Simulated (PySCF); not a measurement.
# C₆H₆N₆V (+2): ligand-field states

What do calculations give for the ligand-field states of C₆H₆N₆V (+2)?

Computed with PySCF 2.14.0 and routines of our own; the level stands in each step. Atoms count from 0.

## 1. The system as given

19 atoms, charge 2, states of the metal's open shell are computed; geometry from: model geometry, bond lengths from ionic radii.

## 2. Ligand-field states: state-averaged CASSCF

What the job is given:

```
{"job": {"kind": "lf", "basis": {"metal": "x2c-TZVPall", "ligand": "x2c-SVPall"}, "nevpt": true}, "charge": 2, "metal": "V", "open_shell": "d3"}
V      0.000000     0.000000     0.000000
N      0.000000     0.000000     2.210000
C      0.000000     0.000000     3.360000
H      0.000000     0.000000     4.440000
N      0.000000     0.000000    -2.210000
C      0.000000     0.000000    -3.360000
H      0.000000     0.000000    -4.440000
N      2.210000     0.000000     0.000000
C      3.360000     0.000000     0.000000
H      4.440000     0.000000     0.000000
N     -2.210000     0.000000     0.000000
C     -3.360000     0.000000     0.000000
H     -4.440000     0.000000     0.000000
N      0.000000     2.210000     0.000000
C      0.000000     3.360000     0.000000
H      0.000000     4.440000     0.000000
N     -0.000000    -2.210000     0.000000
C     -0.000000    -3.360000     0.000000
H     -0.000000    -4.440000     0.000000
```

Level: state-averaged CASSCF of the metal d shell, SC-NEVPT2 on the averaged canonical orbitals, state-interaction spin-orbit coupling.

On the command line:

```
$ OMP_NUM_THREADS=1 python lf_run.py task.json out
```

This one command runs all jobs of the session in turn.

What it wrote:

```text
basis functions 246, electrons 105, active (3e, 5o)
stage 1: DIIS on the effective Fock matrix, level shift 0.30
cycle   1  E = -1502.7006781731  dE = -1.503e+03  max|g| = 1.253e+00
cycle   2  E = -1503.3563919312  dE = -6.557e-01  max|g| = 8.111e-01
cycle   3  E = -1501.6303166579  dE =  1.726e+00  max|g| = 1.501e+00
cycle   4  E = -1504.5678474159  dE = -2.938e+00  max|g| = 5.867e-01
cycle   5  E = -1504.8046694506  dE = -2.368e-01  max|g| = 1.317e-01
cycle   6  E = -1504.8232232720  dE = -1.855e-02  max|g| = 1.707e-01
cycle   7  E = -1504.8452077644  dE = -2.198e-02  max|g| = 2.986e-02
cycle   8  E = -1504.8475457617  dE = -2.338e-03  max|g| = 1.187e-02
cycle   9  E = -1504.8479335954  dE = -3.878e-04  max|g| = 9.667e-03
cycle  10  E = -1504.8480572123  dE = -1.236e-04  max|g| = 2.254e-03
cycle  11  E = -1504.8480738833  dE = -1.667e-05  max|g| = 1.243e-03
cycle  12  E = -1504.8480770594  dE = -3.176e-06  max|g| = 3.309e-04
cycle  13  E = -1504.8480776190  dE = -5.596e-07  max|g| = 1.778e-04
cycle  14  E = -1504.8480777415  dE = -1.226e-07  max|g| = 9.725e-05
cycle  15  E = -1504.8480777657  dE = -2.418e-08  max|g| = 4.065e-05
cycle  16  E = -1504.8480777701  dE = -4.403e-09  max|g| = 2.044e-05
cycle  17  E = -1504.8480777711  dE = -9.295e-10  max|g| = 1.062e-05
cycle  18  E = -1504.8480777713  dE = -1.983e-10  max|g| = 6.242e-06
converged average energy = -1504.8480777713

 mult deg   label        CASSCF/cm-1   NEVPT2/cm-1
   4   1   4A2g                0.0           0.0
   2   2   2Eg             15282.2       13737.1
   4   3   4T2g            11632.8       14452.1
   2   3   2T1g            16143.6       14642.0
   2   3   2T2g            21936.1       20150.9
   4   3   4T1g            18823.2       21701.0
   2   1   2A1g            24556.6       25686.5
   2   3   2T1g            28063.4       28885.5
   2   3   2T2g            27779.0       28910.6
   2   2   2Eg             29699.5       29890.5
   4   3   4T1g            30003.6       32151.9
   2   3   2T1g            33942.0       34468.4
   2   3   2T2g            40017.1       39652.8
   2   1   2A2g            42605.8       40465.7
   2   3   2T1g            40428.4       43352.2
   2   3   2T2g            44638.2       44404.0
   2   2   2Eg             47931.8       48133.6
   2   3   2T1g            50784.9       50662.1
   2   2   2Eg             66294.5       63339.4
   2   3   2T2g            69650.0       65527.7

spin-orbit levels / cm-1
      0.00  x4  4A2g 1.00
  13683.30  x4  2Eg 0.94 4T2g 0.06
  14389.79  x2  4T2g 1.00
  14417.84  x4  4T2g 0.91 2T1g 0.08
  14434.14  x2  4T2g 0.81 2T1g 0.19
  14495.31  x4  4T2g 0.75 2T1g 0.21 2Eg 0.04
  14672.49  x4  2T1g 0.70 4T2g 0.27
  14751.13  x2  2T1g 0.81 4T2g 0.19
  20115.99  x4  2T2g 0.99
  20200.93  x2  2T2g 0.98
  21639.75  x4  4T1g 0.99
  21651.59  x2  4T1g 0.98
  21766.90  x4  4T1g 1.00
  21829.46  x2  4T1g 1.00
  25701.33  x2  2A1g 1.00
  28785.09  x2  2T1g 1.00
  28887.66  x2  2T2g 1.00
  28916.94  x4  2T2g 0.65 2T1g 0.34
  28938.44  x4  2T1g 0.65 2T2g 0.34
  29896.54  x4  2Eg 0.99
```

Wall time 64 s (1 thread of Arm Neoverse N1, shared host); peak memory 0.71 GiB.

From this job:

| quantity | value |
| --- | --- |
| spin-orbit constant ζ | 167 cm⁻¹ |

Powder susceptibility:

| T (K) | χT (cm³ K/mol) | μ(eff) |
| --- | --- | --- |
| 2 | 1.828 | 3.82 |
| 5 | 1.829 | 3.82 |
| 10 | 1.829 | 3.83 |
| 20 | 1.830 | 3.83 |
| 30 | 1.831 | 3.83 |
| 50 | 1.834 | 3.83 |
| 75 | 1.836 | 3.83 |
| 100 | 1.839 | 3.83 |
| 150 | 1.845 | 3.84 |
| 200 | 1.850 | 3.85 |
| 250 | 1.856 | 3.85 |
| 300 | 1.861 | 3.86 |

The fields below are evaluated on a grid from the run's orbitals.

The spin density lies nearest to V0 90 %.

## 3. Ligand-field states: state-averaged CASSCF (axial bond length × 0.9)

What the job is given:

```
{"job": {"kind": "lf", "basis": {"metal": "x2c-TZVPall", "ligand": "x2c-SVPall"}, "nevpt": true, "reuse": true}, "charge": 2, "metal": "V", "open_shell": "d3"}
V      0.000000     0.000000     0.000000
N      0.000000     0.000000     1.989000
C      0.000000     0.000000     3.139000
H      0.000000     0.000000     4.219000
N      0.000000     0.000000    -1.989000
C      0.000000     0.000000    -3.139000
H      0.000000     0.000000    -4.219000
N      2.210000     0.000000     0.000000
C      3.360000     0.000000     0.000000
H      4.440000     0.000000     0.000000
N     -2.210000     0.000000     0.000000
C     -3.360000     0.000000     0.000000
H     -4.440000     0.000000     0.000000
N      0.000000     2.210000     0.000000
C      0.000000     3.360000     0.000000
H      0.000000     4.440000     0.000000
N     -0.000000    -2.210000     0.000000
C     -0.000000    -3.360000     0.000000
H     -0.000000    -4.440000     0.000000
```

With the program's defaults for keys left out, this is: state-averaged CASSCF of the metal d shell, SC-NEVPT2 on the averaged canonical orbitals, state-interaction spin-orbit coupling.

What it wrote:

```text
basis functions 246, electrons 105, active (3e, 5o)
start from the orbitals of the previous structure
stage 1: DIIS on the effective Fock matrix, level shift 0.30
cycle   1  E = -1500.7303505770  dE = -1.501e+03  max|g| = 3.981e+00
cycle   2  E = -1504.6507390187  dE = -3.920e+00  max|g| = 4.576e-01
cycle   3  E = -1504.7931898372  dE = -1.425e-01  max|g| = 1.337e-01
cycle   4  E = -1504.8065646171  dE = -1.337e-02  max|g| = 3.897e-02
cycle   5  E = -1504.8093787327  dE = -2.814e-03  max|g| = 8.795e-03
cycle   6  E = -1504.8096553959  dE = -2.767e-04  max|g| = 4.799e-03
cycle   7  E = -1504.8097089462  dE = -5.355e-05  max|g| = 2.385e-03
cycle   8  E = -1504.8097226348  dE = -1.369e-05  max|g| = 1.081e-03
cycle   9  E = -1504.8097254193  dE = -2.784e-06  max|g| = 4.638e-04
cycle  10  E = -1504.8097259373  dE = -5.180e-07  max|g| = 1.976e-04
cycle  11  E = -1504.8097260209  dE = -8.368e-08  max|g| = 8.212e-05
cycle  12  E = -1504.8097260389  dE = -1.793e-08  max|g| = 4.147e-05
cycle  13  E = -1504.8097260455  dE = -6.654e-09  max|g| = 2.936e-05
cycle  14  E = -1504.8097260481  dE = -2.599e-09  max|g| = 1.932e-05
cycle  15  E = -1504.8097260491  dE = -9.902e-10  max|g| = 1.271e-05
cycle  16  E = -1504.8097260496  dE = -4.457e-10  max|g| = 7.890e-06
converged average energy = -1504.8097260496

 mult deg   label        CASSCF/cm-1   NEVPT2/cm-1
   4   1   4B1g                0.0           0.0
   2   1   2A1g            14777.8       13264.0
   2   1   2B1g            14846.9       13334.7
   2   1   2A2g            15522.1       14013.1
   2   2   2Eg             15726.0       14146.3
   4   1   4B2g            11594.3       14881.4
   4   2   4Eg             15292.1       19000.5
   2   1   2B2g            21661.3       19731.3
   2   2   2Eg             21880.2       20223.5
   4   2   4Eg             22208.7       25652.2
   2   1   2A1g            25713.3       27224.8
   4   1   4A2g            24931.6       28594.4
   2   1   2A2g            27926.7       28920.0
   2   1   2B2g            28010.3       29456.7
   2   2   2Eg             29357.8       31360.5
   2   1   2B1g            30795.4       31561.2
   2   2   2Eg             32753.2       34547.9
   2   1   2A1g            34051.0       35691.2
   2   2   2Eg             35908.0       37221.7
   4   2   4Eg             34746.0       38887.6
   4   1   4A2g            36014.9       39629.0
   2   1   2A2g            38752.4       40090.9
   2   2   2Eg             42091.8       42493.7
   2   1   2B1g            44974.7       43739.1
   2   1   2B2g            45325.5       43780.3
   2   2   2Eg             45840.9       48810.7
   2   2   2Eg             47474.0       49519.5
   2   1   2B1g            51526.1       49762.3
   2   1   2A2g            46493.1       51002.6
   2   1   2A1g            52922.6       53452.7
   2   1   2B2g            52546.7       55897.3
   2   2   2Eg             55279.7       56570.4
   2   1   2A2g            56296.3       57707.5
   2   1   2B2g            71312.9       68764.3
   2   1   2A1g            71362.9       70266.7
   2   2   2Eg             77063.3       74544.3
   2   1   2B1g            74304.4       75687.5

spin-orbit levels / cm-1
      0.00  x2  4B1g 1.00
      0.22  x2  4B1g 1.00
  13255.66  x2  2A1g 0.99
  13314.75  x2  2B1g 0.99
  14009.70  x2  2A2g 0.98
  14108.64  x2  2Eg 0.99
  14168.17  x2  2Eg 0.97
  14893.97  x2  4B2g 0.99
  14902.50  x2  4B2g 0.98
  18971.94  x2  4Eg 1.00
  18987.85  x2  4Eg 0.99
  19009.66  x2  4Eg 0.99
  19039.29  x2  4Eg 1.00
  19732.52  x2  2B2g 0.99
  20183.23  x2  2Eg 0.99
  20292.42  x2  2Eg 0.99
  25530.56  x2  4Eg 1.00
  25616.28  x2  4Eg 1.00
  25699.72  x2  4Eg 1.00
  25781.86  x2  4Eg 0.99
  27236.61  x2  2A1g 0.99
  28601.89  x2  4A2g 1.00
  28601.92  x2  4A2g 1.00
  28922.43  x2  2A2g 1.00
  29459.54  x2  2B2g 1.00
  31318.30  x2  2Eg 1.00
  31409.54  x2  2Eg 0.98
  31570.78  x2  2B1g 0.98
  34524.31  x2  2Eg 1.00
  34567.22  x2  2Eg 1.00
```

It took 49 s on 1 thread of Arm Neoverse N1, shared host; peak memory 0.67 GiB.

Key values:

| quantity | value |
| --- | --- |
| spin-orbit constant ζ | 164 cm⁻¹ |

Powder susceptibility:

| T (K) | χT (cm³ K/mol) | μ(eff) |
| --- | --- | --- |
| 2 | 1.838 | 3.83 |
| 20 | 1.841 | 3.84 |
| 100 | 1.848 | 3.84 |
| 300 | 1.865 | 3.86 |

## 4. Ligand-field states: state-averaged CASSCF (axial bond length × 0.95)

The job, as its differences from that of step 3:

```diff
@@ -2,8 +2,8 @@
 V      0.000000     0.000000     0.000000
-N      0.000000     0.000000     1.989000
-C      0.000000     0.000000     3.139000
-H      0.000000     0.000000     4.219000
-N      0.000000     0.000000    -1.989000
-C      0.000000     0.000000    -3.139000
-H      0.000000     0.000000    -4.219000
+N      0.000000     0.000000     2.099500
+C      0.000000     0.000000     3.249500
+H      0.000000     0.000000     4.329500
+N      0.000000     0.000000    -2.099500
+C      0.000000     0.000000    -3.249500
+H      0.000000     0.000000    -4.329500
 N      2.210000     0.000000     0.000000
```

With the program's defaults for keys left out, this is: state-averaged CASSCF of the metal d shell, SC-NEVPT2 on the averaged canonical orbitals, state-interaction spin-orbit coupling.

What it wrote:

```text
basis functions 246, electrons 105, active (3e, 5o)
start from the orbitals of the previous structure
stage 1: DIIS on the effective Fock matrix, level shift 0.30
cycle   1  E = -1503.0115658859  dE = -1.503e+03  max|g| = 5.052e+00
cycle   2  E = -1504.7713419068  dE = -1.760e+00  max|g| = 3.697e-01
cycle   3  E = -1504.8290217622  dE = -5.768e-02  max|g| = 7.986e-02
cycle   4  E = -1504.8331946607  dE = -4.173e-03  max|g| = 2.874e-02
cycle   5  E = -1504.8342746316  dE = -1.080e-03  max|g| = 1.035e-02
cycle   6  E = -1504.8344015509  dE = -1.269e-04  max|g| = 4.787e-03
cycle   7  E = -1504.8344339018  dE = -3.235e-05  max|g| = 2.249e-03
cycle   8  E = -1504.8344417642  dE = -7.862e-06  max|g| = 9.457e-04
cycle   9  E = -1504.8344433815  dE = -1.617e-06  max|g| = 3.693e-04
cycle  10  E = -1504.8344436962  dE = -3.147e-07  max|g| = 1.407e-04
cycle  11  E = -1504.8344437383  dE = -4.212e-08  max|g| = 5.045e-05
cycle  12  E = -1504.8344437454  dE = -7.166e-09  max|g| = 3.004e-05
cycle  13  E = -1504.8344437475  dE = -2.016e-09  max|g| = 1.801e-05
cycle  14  E = -1504.8344437483  dE = -8.206e-10  max|g| = 1.151e-05
cycle  15  E = -1504.8344437486  dE = -2.881e-10  max|g| = 7.210e-06
converged average energy = -1504.8344437486

 mult deg   label        CASSCF/cm-1   NEVPT2/cm-1
   4   1   4B1g                0.0           0.0
   2   1   2A1g            15088.8       13564.3
   2   1   2B1g            15101.6       13570.2
   2   1   2A2g            15895.9       14393.0
   2   2   2Eg             15974.8       14457.9
   4   1   4B2g            11609.4       14638.8
   4   2   4Eg             13516.1       16809.7
   2   1   2B2g            21911.8       20052.8
   2   2   2Eg             21966.4       20216.6
   4   2   4Eg             20212.7       23255.2
   4   1   4A2g            21626.7       24952.1
   2   1   2A1g            25374.6       26768.7
   2   1   2A2g            28104.5       28992.9
   2   1   2B2g            27952.4       29246.9
   2   2   2Eg             28693.0       30196.7
   2   1   2B1g            30355.0       30847.7
   2   2   2Eg             30242.9       31683.7
   2   1   2A1g            31375.4       32165.4
   4   2   4Eg             32072.2       35178.3
   4   1   4A2g            32710.2       35509.5
   2   2   2Eg             34863.0       35686.7
   2   1   2A2g            36165.4       37142.4
   2   2   2Eg             40784.5       40716.0
   2   1   2B2g            42879.1       41590.9
   2   1   2B1g            43633.8       41899.5
   2   2   2Eg             43066.2       46229.7
   2   2   2Eg             45911.8       46557.9
   2   1   2A2g            43117.1       46767.1
   2   1   2B1g            50002.8       49193.5
   2   1   2B2g            48039.6       50015.5
   2   1   2A1g            50256.4       50693.8
   2   2   2Eg             52899.3       53454.2
   2   1   2A2g            53273.9       53849.6
   2   1   2A1g            68593.1       66419.3
   2   1   2B2g            70139.8       66610.3
   2   1   2B1g            69579.9       68738.7
   2   2   2Eg             72960.9       69555.4

spin-orbit levels / cm-1
      0.00  x2  4B1g 1.00
      0.14  x2  4B1g 1.00
  13540.38  x2  2B1g 0.98
  13550.56  x2  2A1g 0.99
  14379.35  x2  2A2g 0.87 2Eg 0.12
  14414.13  x2  2Eg 0.95 4B2g 0.05
  14454.15  x2  2Eg 0.72 4B2g 0.15 2A2g 0.13
  14674.20  x2  4B2g 0.93 2Eg 0.04
  14677.43  x2  4B2g 0.84 2Eg 0.16
  16809.40  x2  4Eg 1.00
  16816.57  x2  4Eg 1.00
  16818.97  x2  4Eg 1.00
  16825.16  x2  4Eg 0.99
  20046.39  x2  2B2g 0.97
  20178.24  x2  2Eg 1.00
  20270.65  x2  2Eg 0.97
  23165.26  x2  4Eg 1.00
  23232.18  x2  4Eg 1.00
  23296.71  x2  4Eg 1.00
  23361.50  x2  4Eg 1.00
  24957.30  x2  4A2g 1.00
  24963.42  x2  4A2g 1.00
  26784.05  x2  2A1g 0.99
  28991.51  x2  2A2g 1.00
  29248.90  x2  2B2g 1.00
  30167.60  x2  2Eg 1.00
  30231.79  x2  2Eg 1.00
  30854.99  x2  2B1g 0.99
  31662.13  x2  2Eg 0.99
  31699.61  x2  2Eg 1.00
```

It took 48 s on 1 thread of Arm Neoverse N1, shared host; peak memory 0.67 GiB.

From this job:

| quantity | value |
| --- | --- |
| spin-orbit constant ζ | 166 cm⁻¹ |

Powder susceptibility:

| T (K) | χT (cm³ K/mol) | μ(eff) |
| --- | --- | --- |
| 2 | 1.834 | 3.83 |
| 20 | 1.836 | 3.83 |
| 100 | 1.844 | 3.84 |
| 300 | 1.863 | 3.86 |

## 5. Ligand-field states: state-averaged CASSCF (axial bond length × 1.05)

The job, as its differences from that of step 4:

```diff
@@ -2,8 +2,8 @@
 V      0.000000     0.000000     0.000000
-N      0.000000     0.000000     2.099500
-C      0.000000     0.000000     3.249500
-H      0.000000     0.000000     4.329500
-N      0.000000     0.000000    -2.099500
-C      0.000000     0.000000    -3.249500
-H      0.000000     0.000000    -4.329500
+N      0.000000     0.000000     2.320500
+C      0.000000     0.000000     3.470500
+H      0.000000     0.000000     4.550500
+N      0.000000     0.000000    -2.320500
+C      0.000000     0.000000    -3.470500
+H      0.000000     0.000000    -4.550500
 N      2.210000     0.000000     0.000000
```

Method: state-averaged CASSCF of the metal d shell, SC-NEVPT2 on the averaged canonical orbitals, state-interaction spin-orbit coupling.

What it wrote:

```text
basis functions 246, electrons 105, active (3e, 5o)
start from the orbitals of the previous structure
stage 1: DIIS on the effective Fock matrix, level shift 0.30
cycle   1  E = -1502.4727719751  dE = -1.502e+03  max|g| = 4.467e+00
cycle   2  E = -1504.7425242566  dE = -2.270e+00  max|g| = 5.502e-01
cycle   3  E = -1504.8421081265  dE = -9.958e-02  max|g| = 1.048e-01
cycle   4  E = -1504.8518021484  dE = -9.694e-03  max|g| = 4.052e-02
cycle   5  E = -1504.8541549023  dE = -2.353e-03  max|g| = 1.829e-02
cycle   6  E = -1504.8545238150  dE = -3.689e-04  max|g| = 8.937e-03
cycle   7  E = -1504.8546252222  dE = -1.014e-04  max|g| = 4.194e-03
cycle   8  E = -1504.8546489453  dE = -2.372e-05  max|g| = 1.805e-03
cycle   9  E = -1504.8546536134  dE = -4.668e-06  max|g| = 7.646e-04
cycle  10  E = -1504.8546545525  dE = -9.391e-07  max|g| = 3.051e-04
cycle  11  E = -1504.8546547104  dE = -1.579e-07  max|g| = 1.270e-04
cycle  12  E = -1504.8546547385  dE = -2.807e-08  max|g| = 8.859e-05
cycle  13  E = -1504.8546547491  dE = -1.061e-08  max|g| = 5.188e-05
cycle  14  E = -1504.8546547548  dE = -5.721e-09  max|g| = 3.191e-05
cycle  15  E = -1504.8546547569  dE = -2.086e-09  max|g| = 1.950e-05
cycle  16  E = -1504.8546547577  dE = -8.008e-10  max|g| = 1.184e-05
cycle  17  E = -1504.8546547581  dE = -3.681e-10  max|g| = 6.833e-06
converged average energy = -1504.8546547581

 mult deg   label        CASSCF/cm-1   NEVPT2/cm-1
   4   1   4B1g                0.0           0.0
   4   2   4Eg              9869.1       12199.3
   2   1   2A1g            15397.0       13821.6
   2   1   2B1g            15410.4       13852.1
   4   1   4B2g            11662.4       14307.0
   2   2   2Eg             16247.5       14749.0
   2   1   2A2g            16305.0       14797.7
   4   1   4A2g            16488.6       18893.7
   2   2   2Eg             21780.9       19999.2
   2   1   2B2g            21790.4       20078.6
   4   2   4Eg             17761.9       20588.4
   2   1   2A1g            23401.9       24055.9
   2   2   2Eg             25898.8       26459.9
   2   2   2Eg             27128.0       27484.8
   2   1   2B2g            27498.0       28442.3
   2   1   2A2g            27783.4       28538.0
   2   1   2A1g            28825.6       28734.1
   2   1   2B1g            28911.6       28766.6
   4   1   4A2g            27814.5       29430.4
   4   2   4Eg             28488.1       29816.2
   2   1   2A2g            32172.6       32250.5
   2   2   2Eg             33166.3       33525.8
   2   1   2B2g            36864.0       36945.5
   2   1   2B1g            41844.0       39467.8
   2   2   2Eg             39608.1       39684.3
   2   2   2Eg             38051.8       40143.3
   2   1   2B2g            42503.2       40567.7
   2   1   2A2g            38321.5       40631.5
   2   2   2Eg             43585.1       42510.9
   2   1   2A1g            45983.0       45891.9
   2   1   2B1g            45508.4       46290.7
   2   1   2A2g            48762.9       48058.9
   2   2   2Eg             48898.1       48129.2
   2   1   2B1g            64281.3       59726.4
   2   1   2A1g            64396.7       60853.5
   2   2   2Eg             67160.3       62530.0
   2   1   2B2g            69528.7       65006.1

spin-orbit levels / cm-1
      0.00  x2  4B1g 1.00
      0.20  x2  4B1g 1.00
  12131.46  x2  4Eg 1.00
  12178.91  x2  4Eg 1.00
  12209.12  x2  4Eg 0.99
  12244.02  x2  4Eg 0.99
  13801.52  x2  2B1g 0.89 4B2g 0.10
  13847.33  x2  2A1g 0.98
  14294.13  x2  4B2g 0.97 2Eg 0.03
  14351.76  x2  4B2g 0.87 2B1g 0.09 2Eg 0.03
  14734.24  x2  2Eg 0.96
  14752.92  x2  2Eg 0.56 2A2g 0.41
  14836.26  x2  2A2g 0.58 2Eg 0.40
  18883.20  x2  4A2g 0.98
  18885.64  x2  4A2g 0.99
  19979.61  x2  2Eg 0.97
  19996.30  x2  2Eg 0.65 2B2g 0.31
  20073.48  x2  2B2g 0.61 2Eg 0.30 4Eg 0.09
  20559.36  x2  4Eg 0.96 2B2g 0.04
  20616.99  x2  4Eg 0.92 2B2g 0.04 2Eg 0.04
  20640.45  x2  4Eg 0.97
  20660.23  x2  4Eg 1.00
  24071.59  x2  2A1g 1.00
  26461.10  x2  2Eg 1.00
  26461.28  x2  2Eg 1.00
  27448.36  x2  2Eg 0.99
  27507.12  x2  2Eg 0.99
  28438.63  x2  2B2g 0.98
  28529.40  x2  2A2g 0.97
  28728.56  x2  2A1g 0.96
```

Wall time 51 s (1 thread of Arm Neoverse N1, shared host); peak memory 0.67 GiB.

Key values:

| quantity | value |
| --- | --- |
| spin-orbit constant ζ | 168 cm⁻¹ |

Powder susceptibility:

| T (K) | χT (cm³ K/mol) | μ(eff) |
| --- | --- | --- |
| 2 | 1.820 | 3.81 |
| 20 | 1.823 | 3.82 |
| 100 | 1.834 | 3.83 |
| 300 | 1.859 | 3.86 |

(Part 1 of 2 ends here.)
